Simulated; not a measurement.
# Na3H: a trial structure relaxed, part 2 of 3

Aim: relax Na3H from this start, anti-BiF3 (D0_3) type (Fm-3m, No. 225), and see where it ends.

DFT PBE, scalar-relativistic, plane waves, PAW. Earlier steps stand in the parts before.

## Step 4: Relaxing cell and atoms (candidate A)

The input, input.yaml:

```yaml
crystal:
  lattice:
    - [0.0, 3.738747522, 3.738747522]
    - [3.738747522, 0.0, 3.738747522]
    - [3.738747522, 3.738747522, 0.0]
  atoms:
    - { symbol: Na, position: [0.5, 0.5, 0.5] }
    - { symbol: Na, position: [0.25, 0.25, 0.25] }
    - { symbol: Na, position: [0.75, 0.75, 0.75] }
    - { symbol: H, position: [0.0, 0.0, 0.0] }
basis:
  ecutwfc: 420
kpoints:
  mp_grid: { grid: [12, 12, 12] }
hamiltonian:
  xc: pbe
scf:
  occupations: { method: gaussian, width: 0.1 }
output:
  forces: true
  stress: true
  eigenvalues: true
relax:
  adjacent_minimum: "off"
  f_tol: 0.01
  max_steps: 80
  cell: { stress_tol: 0.05 }
```

On the command line:

```sh
> dft run input.yaml --threads 1 --pin off --max-ram 2560MiB --backend cpu --events-out ev --progress --plain --runs-dir out
```

Log:

```text
Warning: RAYON_NUM_THREADS=1 ignored (pool sized by the plan → 1); use --threads N
Engine: dft, aarch64-unknown-linux-gnu
Pseudopotentials: kind: paw
Pseudopotential: Na, paw, valence charge 9, recommended cutoff 420 eV (normal), Na.paw
Pseudopotential: H, paw, valence charge 1, recommended cutoff 420 eV (normal), H.paw
Functional definition: PBE
  parameter kappa = 0.804
  parameter beta = 0.06672455060314922
  exchange = pbe_x(kappa = kappa, mu = beta*pi^2/3)
  correlation = pbe_c(beta = beta)
Crystal: 4 atoms, lattice volume = 104.522 Å³
Basis set: ecut = 420 eV, 2085 PW (Γ), exchange–correlation on 72×72×72 points (8 copies of the dense FFT grid, shifted against one another)
Bands: 18, of which v1, the nominal top of the filled ones, is band 14 counted from 1 (13 counted from 0)
Symmetry: 48 space group operations
Space group: Fm-3m (ITA 225), of the structure as read, at distance tolerance 4.7e-5 Å
k-points: 72 of 1728
Non-local potential: Na, projectors of the file, l = 0: 3, l = 1: 2, l = 2: 1
Non-local potential: H, projectors of the file, l = 0: 2, l = 1: 1
PAW form: soft (Blöchl's): semilocal exchange-correlation on the pseudo side does not see the compensation charge
PAW one-centre angular grid: Na, 110 points (default); XC on 64 Gauss nodes
PAW one-centre angular grid: H, 110 points (default); XC on 64 Gauss nodes
Initial density: superposition of atomic densities (neutral atoms: chi_scale 0, normalization atom), corrected by the library's trained network
Initial wavefunctions: pseudopotential atomic-orbital guess
Functional: x = pbe(κ = 0.804, μ = 0.2195149727645171), c = pbe(β = 0.06672455060314922)
SCF iter   1: F=—  HF=-4473.686032 eV  |F-HF|=—  |Δ(HF+E_count)|=         —  Δρ=1.62e-3  dr2=9.29e-3  ethr=1.77e-3  ⟨swp⟩=4.4  Hψ=5550  notcnv=0
preconditioner: auto → Kerker (q_TF=auto, 2.191 Å⁻¹)  [metal: Δε(μ)=0.019 eV  Ē_g=4.206 eV  σ=0.100 eV  W_gap=0.11  n_scr=14 (ndim 8)  ℏωp=7.3 eV  f_vac=0.000  D(μ)=1.48/eV (n_scr^D=8)]
SCF iter   2: F=—  HF=-4473.684549 eV  |F-HF|=—  |Δ(HF+E_count)|=   1.48e-3  Δρ=1.22e-3  dr2=5.56e-3  ethr=3.32e-5  ⟨swp⟩=1.1  Hψ=1897  notcnv=0
SCF iter   3: F=—  HF=-4473.683862 eV  |F-HF|=—  |Δ(HF+E_count)|=   6.87e-4  Δρ=8.23e-4  dr2=1.26e-3  ethr=1.99e-5  ⟨swp⟩=1.9  Hψ=1380  notcnv=0
SCF iter   4: F=—  HF=-4473.683378 eV  |F-HF|=—  |Δ(HF+E_count)|=   4.84e-4  Δρ=3.24e-4  dr2=1.18e-4  ethr=4.49e-6  ⟨swp⟩=2.0  Hψ=1480  notcnv=0
SCF iter   5: F=—  HF=-4473.683371 eV  |F-HF|=—  |Δ(HF+E_count)|=   7.28e-6  Δρ=1.41e-4  dr2=1.03e-5  ethr=4.22e-7  ⟨swp⟩=2.0  Hψ=2095  notcnv=0
SCF iter   6: F=—  HF=-4473.683372 eV  |F-HF|=—  |Δ(HF+E_count)|=   1.18e-6  Δρ=2.42e-5  dr2=1.20e-6  ethr=3.67e-8  ⟨swp⟩=2.0  Hψ=2293  notcnv=0
SCF iter   7: F=—  HF=-4473.683372 eV  |F-HF|=—  |Δ(HF+E_count)|=   1.21e-8  Δρ=1.58e-5  dr2=2.71e-7  ethr=4.28e-9  ⟨swp⟩=2.0  Hψ=1399  notcnv=0
SCF iter   8: F=-4473.683372 eV  HF=-4473.683372 eV  |F-HF|=4.73e-9  |Δ(HF+E_count)|=   8.96e-8  Δρ=2.38e-6  dr2=6.33e-9  ethr=3.57e-10  ⟨swp⟩=4.2  Hψ=3798  notcnv=0
SCF 1 converged in 8 iterations: F = -4473.683372 eV  dr2 = 6.33e-9
relax step   1: F+E_penalty+E_count = -4473.68337209 eV  Δ(F+E_penalty+E_count) = +0.000e0 eV  max|allowed force component| = 1.619e-17 eV/Å  Δτ_max = 0.0000 Å  P = +0.232 GPa  Ω = 104.522 Å³  (8 SCF iters, dr2 threshold 1.00e-7 eV, accepted)
Crystal: 4 atoms, lattice volume = 105.304 Å³
Initial density: handed on by an earlier stage of this run
Initial wavefunctions: those handed on with the density
iter 1 solved again at ethr=6.79e-8 eV; its pass at ethr=3.10e-3 eV (dr2=1.90e-5 eV) is discarded
SCF iter   1: F=—  HF=-4473.684241 eV  |F-HF|=—  |Δ(HF+E_count)|=         —  Δρ=9.02e-5  dr2=1.53e-5  ethr=6.79e-8  ⟨swp⟩=2.0  Hψ=6779  notcnv=0
preconditioner: auto → Kerker (q_TF=auto, 2.188 Å⁻¹)  [metal: Δε(μ)=0.005 eV  Ē_g=4.196 eV  σ=0.100 eV  W_gap=0.03  n_scr=14 (ndim 8)  ℏωp=7.2 eV  f_vac=0.000  D(μ)=1.50/eV (n_scr^D=8)]
SCF iter   2: F=—  HF=-4473.684245 eV  |F-HF|=—  |Δ(HF+E_count)|=   4.67e-6  Δρ=3.41e-5  dr2=3.61e-6  ethr=5.47e-8  ⟨swp⟩=1.4  Hψ=1322  notcnv=0
SCF iter   3: F=—  HF=-4473.684244 eV  |F-HF|=—  |Δ(HF+E_count)|=   9.49e-7  Δρ=1.68e-5  dr2=5.90e-7  ethr=1.29e-8  ⟨swp⟩=1.8  Hψ=1387  notcnv=0
SCF iter   4: F=-4473.684244 eV  HF=-4473.684244 eV  |F-HF|=6.00e-9  |Δ(HF+E_count)|=   1.41e-7  Δρ=5.38e-6  dr2=2.91e-8  ethr=4.81e-10  ⟨swp⟩=4.0  Hψ=3750  notcnv=0
SCF 2 converged in 4 iterations: F = -4473.684244 eV  dr2 = 2.91e-8
relax step   2: F+E_penalty+E_count = -4473.68424418 eV  Δ(F+E_penalty+E_count) = -8.721e-4 eV  max|allowed force component| = 6.245e-17 eV/Å  Δτ_max = 0.0000 Å  P = +0.159 GPa  Ω = 105.304 Å³  energy of the carried Pulay correction = -8.065e-5 eV  (4 SCF iters, dr2 threshold 1.35e-7 eV, accepted)
Crystal: 4 atoms, lattice volume = 107.045 Å³
iter 1 solved again at ethr=2.74e-7 eV; its pass at ethr=3.10e-3 eV (dr2=7.68e-5 eV) is discarded
SCF iter   1: F=—  HF=-4473.684959 eV  |F-HF|=—  |Δ(HF+E_count)|=         —  Δρ=1.94e-4  dr2=7.52e-5  ethr=2.74e-7  ⟨swp⟩=2.1  Hψ=7603  notcnv=0
preconditioner: auto → Kerker (q_TF=auto, 2.182 Å⁻¹)  [metal: Δε(μ)=0.028 eV  Ē_g=4.144 eV  σ=0.100 eV  W_gap=0.15  n_scr=14 (ndim 8)  ℏωp=7.2 eV  f_vac=0.000  D(μ)=1.51/eV (n_scr^D=8)]
SCF iter   2: F=—  HF=-4473.684954 eV  |F-HF|=—  |Δ(HF+E_count)|=   4.88e-6  Δρ=7.28e-5  dr2=1.77e-5  ethr=2.68e-7  ⟨swp⟩=1.4  Hψ=1329  notcnv=0
SCF iter   3: F=—  HF=-4473.684948 eV  |F-HF|=—  |Δ(HF+E_count)|=   5.79e-6  Δρ=3.76e-5  dr2=3.17e-6  ethr=6.30e-8  ⟨swp⟩=1.8  Hψ=1372  notcnv=0
SCF iter   4: F=—  HF=-4473.684947 eV  |F-HF|=—  |Δ(HF+E_count)|=   7.28e-7  Δρ=1.49e-5  dr2=1.82e-7  ethr=1.13e-8  ⟨swp⟩=2.9  Hψ=2094  notcnv=0
SCF iter   5: F=-4473.684947 eV  HF=-4473.684947 eV  |F-HF|=1.37e-8  |Δ(HF+E_count)|=   2.84e-8  Δρ=3.77e-6  dr2=1.65e-8  ethr=2.26e-10  ⟨swp⟩=3.9  Hψ=3742  notcnv=0
SCF 3 converged in 5 iterations: F = -4473.684947 eV  dr2 = 1.65e-8
relax step   3: F+E_penalty+E_count = -4473.68494731 eV  Δ(F+E_penalty+E_count) = -7.031e-4 eV  max|allowed force component| = 4.279e-17 eV/Å  Δτ_max = 0.0000 Å  P = +0.005 GPa  Ω = 107.045 Å³  energy of the carried Pulay correction = -2.582e-4 eV  (5 SCF iters, dr2 threshold 6.32e-8 eV, accepted)
Initial wavefunctions: pseudopotential atomic-orbital guess (no wavefunctions were taken with the density)
iter 1 solved again at ethr=1.79e-7 eV; its pass at ethr=3.10e-3 eV (dr2=5.00e-5 eV) is discarded
SCF iter   1: F=—  HF=-4473.683605 eV  |F-HF|=—  |Δ(HF+E_count)|=         —  Δρ=2.97e-4  dr2=2.31e-6  ethr=1.79e-7  ⟨swp⟩=3.0  Hψ=8502  notcnv=0
preconditioner: auto → Kerker (q_TF=auto, 2.182 Å⁻¹)  [metal: Δε(μ)=0.029 eV  Ē_g=4.147 eV  σ=0.100 eV  W_gap=0.16  n_scr=14 (ndim 8)  ℏωp=7.2 eV  f_vac=0.000  D(μ)=1.52/eV (n_scr^D=8)]
SCF iter   2: F=—  HF=-4473.684837 eV  |F-HF|=—  |Δ(HF+E_count)|=   1.23e-3  Δρ=1.50e-4  dr2=5.27e-7  ethr=8.24e-9  ⟨swp⟩=2.9  Hψ=2063  notcnv=0
SCF iter   3: F=—  HF=-4473.685208 eV  |F-HF|=—  |Δ(HF+E_count)|=   3.71e-4  Δρ=1.59e-5  dr2=2.49e-8  ethr=1.88e-9  ⟨swp⟩=2.0  Hψ=2095  notcnv=0
SCF iter   4: F=—  HF=-4473.685212 eV  |F-HF|=—  |Δ(HF+E_count)|=   3.75e-6  Δρ=1.71e-6  dr2=3.69e-9  ethr=8.89e-11  ⟨swp⟩=3.0  Hψ=2103  notcnv=0
SCF iter   5: F=—  HF=-4473.685212 eV  |F-HF|=—  |Δ(HF+E_count)|=  9.89e-10  Δρ=3.17e-7  dr2=1.80e-10  ethr=1.32e-11  ⟨swp⟩=2.0  Hψ=1428  notcnv=0
SCF iter   6: F=—  HF=-4473.685212 eV  |F-HF|=—  |Δ(HF+E_count)|=  3.73e-11  Δρ=1.93e-7  dr2=4.14e-11  ethr=1.00e-12  ⟨swp⟩=4.2  Hψ=3768  notcnv=0
SCF iter   7: F=-4473.685212 eV  HF=-4473.685212 eV  |F-HF|=0.00e0  |Δ(HF+E_count)|=  1.00e-11  Δρ=3.21e-8  dr2=2.14e-12  ethr=1.00e-12  ⟨swp⟩=3.6  Hψ=3674  notcnv=0
SCF 4 converged in 7 iterations: F = -4473.685212 eV  dr2 = 2.14e-12
relax step   4: F+E_penalty+E_count = -4473.68521173 eV  Δ(F+E_penalty+E_count) = -2.644e-4 eV  max|allowed force component| = 5.725e-17 eV/Å  Δτ_max = 0.0000 Å  P = +0.006 GPa  Ω = 107.045 Å³  stress off target by 5.85e-3 GPa  SCF on the basis re-selected at this cell (its energy is not comparable with the rows above)  (7 SCF iters)
basis re-selected at this cell: Δ(F+E_penalty+E_count) = -2.644e-4 eV, ΔP = +0.001 GPa vs the last step (what re-selecting the basis moved, of the pressure what is left beyond the Pulay correction that the steps carried, after the strain that the cell walked since its last selection, with what the two solves' SCF thresholds leave and, on support functions, any second-order correction that the steps lacked; it is no measure of the basis error at this ecutwfc). This SCF's stress stands 5.85e-3 GPa from its target on what of the cell is left free (relax.cell.stress_tol is 5.00e-2 GPa) and its largest allowed force component is 5.72e-17 eV/Å (relax.f_tol is 1.00e-2 eV/Å): within both
SCF converged after 7 iterations
Free energy (F): -4473.685212 eV
Harris-Foulkes:  -4473.685212 eV  (|F-HF|=0.00e0)
Internal energy: -4473.677635 eV  (E = F + TS)
E sigma→0 (E₀):  -4473.681424 eV
Entropy (-TS):   -0.007576 eV (-1.894 meV/atom)
Fermi energy:    1.938460 eV
--- Per-component energies (eV) ---
  E_band       = -725.789512
  E_kinetic    = 372.427579
  E_local      = -4329.293641  (includes V_loc(G=0)·N_el)
  E_nonlocal   = 346.676363
  E_hartree    = 1581.757213
  E_xc         = -123.550438
  E_vxc        = -158.793682  (∫ρ·V_xc dr)
  E_paw        = -789.913161  (= ΣΔE_a)
  E_vpaw       = -120.319416  (= ΣTr[D̂ρ^β])
  E_aug_tail   = -0.001136  (compensation charges beyond the density's cutoff)
  E_ewald      = -1531.780415
  E_smearing   = -0.007576  (= −TS)
  E_closure    = -0.000000  (closes the sum)
  Σ components = -4473.685212   (vs F -4473.685212, Δ=0.00e0)
--- Forces (eV/Å), atoms counted from 1 ---
  atom   1  Na     0.00000000    -0.00000000    -0.00000000
  atom   2  Na    -0.00000000    -0.00000000    -0.00000000
  atom   3  Na     0.00000000     0.00000000     0.00000000
  atom   4  H     -0.00000000     0.00000000     0.00000000
  max |Σ_I F_I| component: 1.16e-17 eV/Å
--- Stress (GPa, compression-positive) ---
        0.005851       0.000000       0.000000
        0.000000       0.005851       0.000000
        0.000000       0.000000       0.005851
  P = ⅓ Tr σ = 0.0059 GPa (0.059 kbar)
--- Band table (eV; the first three rows and the last of 72) ---
  k-point 0: bands = ["-51.3298", "-51.3224", "-51.3187", "-23.2716", "-23.2716", "-23.2716", "-23.2498", "-23.2498", "-23.2498", "-23.2178", "-23.2178", "-23.2178", "-2.1415", "2.5623", "5.8576", "5.8576", "5.8576", "5.9035"]
  k-point 1: bands = ["-51.3297", "-51.3225", "-51.3189", "-23.2725", "-23.2723", "-23.2723", "-23.2492", "-23.2492", "-23.2480", "-23.2188", "-23.2178", "-23.2178", "-2.0910", "2.4802", "5.0826", "5.5334", "5.5334", "6.3194"]
  k-point 2: bands = ["-51.3292", "-51.3225", "-51.3192", "-23.2741", "-23.2740", "-23.2740", "-23.2477", "-23.2477", "-23.2440", "-23.2215", "-23.2176", "-23.2176", "-1.9415", "2.2220", "4.3829", "5.2845", "5.2845", "6.7236"]
  k-point 71: bands = ["-51.3245", "-51.3232", "-51.3232", "-23.2893", "-23.2746", "-23.2746", "-23.2527", "-23.2341", "-23.2341", "-23.2222", "-23.2222", "-23.2166", "-0.4312", "1.7010", "1.8937", "1.8937", "4.9124", "6.9524"]
--- Relaxed structure (3 steps of the walk, 3 accepted, 1 SCFs on fresh bases) ---
  F+E_penalty+E_count = -4473.68521173 eV   max|allowed force component| = 5.725e-17 eV/Å   (the final SCF, on the basis selected at the relaxed cell)
  cell:  # Å, volume = 107.0453 Å³
    - [-2.8183776556953734e-34, 3.7685928038823597, 3.7685928038823597]
    - [3.7685928038823597, -1.0238513178599578e-33, 3.7685928038823597]
    - [3.7685928038823597, 3.7685928038823597, -4.745065205634019e-34]
  atoms:
    - { symbol: Na, position: [0.5, 0.5, 0.5] }
    - { symbol: Na, position: [0.25, 0.25, 0.25] }
    - { symbol: Na, position: [0.7499999999999999, 0.7499999999999999, 0.7499999999999999] }
    - { symbol: H, position: [5.54096937187393e-34, -1.8800795484036592e-34, -5.229746785195622e-34] }
```

Wall time 41 s (1 thread of Arm Neoverse N1, shared host); peak memory 0.41 GiB.

Relaxation path:

| step | energy from step 1 (eV/cell) | largest force component (eV/Å) | pressure (GPa) | volume (Å³) |
| --- | --- | --- | --- | --- |
| 1 | 0.0000 | 0.0000 | 0.23 | 104.52 |
| 2 | -0.0009 | 0.0000 | 0.16 | 105.30 |
| 3 | -0.0016 | 0.0000 | 0.00 | 107.05 |
| 4 | -0.0018 | 0.0000 | 0.01 | 107.05 |

Step 1 is the start. Step 4 repeats the geometry before it on a plane-wave basis chosen anew for that cell, so its energy need not be comparable with the rows above.

Lengths and angles in the start's conventional setting:

|  | before | after | change |
| --- | --- | --- | --- |
| a (Å) | 7.477 | 7.537 | +0.8 % |
| b (Å) | 7.477 | 7.537 | +0.8 % |
| c (Å) | 7.477 | 7.537 | +0.8 % |
| volume (Å³/atom) | 26.13 | 26.76 | +2.4 % |
| shortest distance (Å) | 3.238 | 3.264 | +0.8 % |
| space group (0.01 Å) | Fm-3m | Fm-3m | same |

The run keeps the 48 symmetry operations of the start, so it could not have lowered the symmetry.

## Step 5: A run with other settings

The input, input.yaml:

```yaml
crystal:
  lattice:
    - [0.0, 3.01487424, 3.01487424]
    - [3.01487424, 0.0, 3.01487424]
    - [3.01487424, 3.01487424, 0.0]
  atoms:
    - { symbol: Na, position: [0.5, 0.5, 0.5] }
    - { symbol: Na, position: [0.25, 0.25, 0.25] }
    - { symbol: Na, position: [0.75, 0.75, 0.75] }
    - { symbol: H, position: [0.0, 0.0, 0.0] }
basis:
  ecutwfc: 420
kpoints:
  mp_grid: { grid: [12, 12, 12] }
hamiltonian:
  xc: pbe
scf:
  occupations: { method: gaussian, width: 0.1 }
  max_iter: 80
output:
  forces: true
  eigenvalues: true
  stress: true
```

On the command line:

```sh
> dft run input.yaml --threads 1 --pin off --max-ram 2560MiB --backend cpu --events-out ev --progress --plain --runs-dir out
```

Log, cut to the lines that bear on the results:

```text
Warning: RAYON_NUM_THREADS=1 ignored (pool sized by the plan → 1); use --threads N
[...]
[... 4 set-up lines as earlier in the session ...]
[...]
Crystal: 4 atoms, lattice volume = 54.807 Å³
[...]
  atom   4  H     -0.00000000    -0.00000000     0.00000000
[...]
--- Stress (GPa, compression-positive) ---
       21.330840      -0.000000       0.000000
       -0.000000      21.330840      -0.000000
        0.000000      -0.000000      21.330840
  P = ⅓ Tr σ = 21.3308 GPa (213.308 kbar)
--- Band table (eV; the first three rows and the last of 72) ---
  k-point 0: bands = ["-47.4494", "-46.8934", "-46.8704", "-19.4253", "-19.4253", "-19.4253", "-18.8889", "-18.8889", "-18.8889", "-18.7326", "-18.7326", "-18.7326", "0.0535", "8.7279", "11.6201", "11.6201", "11.6201", "12.5099"]
[...]
```

Run time: 5 s. Hardware: 1 thread of Arm Neoverse N1, shared host; peak memory 0.32 GiB.

## Step 6: A look at that input

The program finished normally. It gives a pressure of 21 GPa, far from the sound run.

The shortest distance in the input is 2.61 Å, between atoms 1 (Na) and 2 (Na).

What to do: restore the intended size.

| run | ending | energy change | pressure (GPa) | gap (eV) | force (eV/Å) | cycles | time |
| --- | --- | --- | --- | --- | --- | --- | --- |
| step 4 | converged | 0 | 0.0 | 0.00 | 0.00 | - | 41 s |
| altered | converged | +505.9 meV/atom | 21.3 | 0.00 | 0.00 | 7 | 5 s |

Changing the structure moves the energy by +505.9 meV/atom, and the pressure goes from 0.0 to 21.3 GPa.

## Step 7: Reference for the rattle test (candidate A)

The input, input.yaml:

```yaml
crystal:
  lattice:
    - [0.0, -3.7685928039, -3.7685928039]
    - [-3.7685928039, 0.0, -3.7685928039]
    - [3.7685928039, 3.7685928039, -7.5371856078]
  atoms:
    - { symbol: Na, position: [0.25, 0.25, 0.25] }
    - { symbol: Na, position: [0.75, 0.75, 0.75] }
    - { symbol: Na, position: [0.625, 0.625, 0.125] }
    - { symbol: Na, position: [0.125, 0.125, 0.625] }
    - { symbol: Na, position: [0.875, 0.875, 0.375] }
    - { symbol: Na, position: [0.375, 0.375, 0.875] }
    - { symbol: H, position: [0.5, 0.5, 0.5] }
    - { symbol: H, position: [1.0, 0.0, 0.0] }
basis:
  ecutwfc: 420
kpoints:
  mp_grid: { grid: [6, 6, 6] }
hamiltonian:
  xc: pbe
scf:
  occupations: { method: gaussian, width: 0.1 }
output:
  forces: true
  stress: true
  eigenvalues: true
```

On the command line:

```sh
> dft run input.yaml --threads 1 --pin off --max-ram 2560MiB --backend cpu --events-out ev --progress --plain --runs-dir out
```

Log, cut to the lines that bear on the results:

```text
[...]
SCF converged after 8 iterations
Free energy (F): -8947.371419 eV
[...]
E sigma→0 (E₀):  -8947.365305 eV
Entropy (-TS):   -0.012227 eV (-1.528 meV/atom)
Fermi energy:    1.914749 eV
[...]
--- Forces (eV/Å), atoms counted from 1 ---
  atom   1  Na     0.00000000     0.00000000     0.00000000
  atom   2  Na     0.00000000     0.00000000     0.00000000
  atom   3  Na    -0.00070268    -0.00070268     0.00070268
[...]
  atom   5  Na     0.00070268     0.00070268    -0.00070268
  atom   6  Na     0.00070268     0.00070268    -0.00070268
  atom   7  H     -0.00000000     0.00000000    -0.00000000
  atom   8  H     -0.00000000     0.00000000    -0.00000000
[...]
--- Stress (GPa, compression-positive) ---
        0.005498      -0.002586       0.002586
       -0.002586       0.005498       0.002586
        0.002586       0.002586       0.005498
  P = ⅓ Tr σ = 0.0055 GPa (0.055 kbar)
--- Band table (eV; the first three rows and the last of 32) ---
[...]
```

Wall time 18 s (1 thread of Arm Neoverse N1, shared host); peak memory 0.47 GiB.

The cell is 2 times the relaxed one, so that distortions of longer period can show.

[end of part 2 of 3]
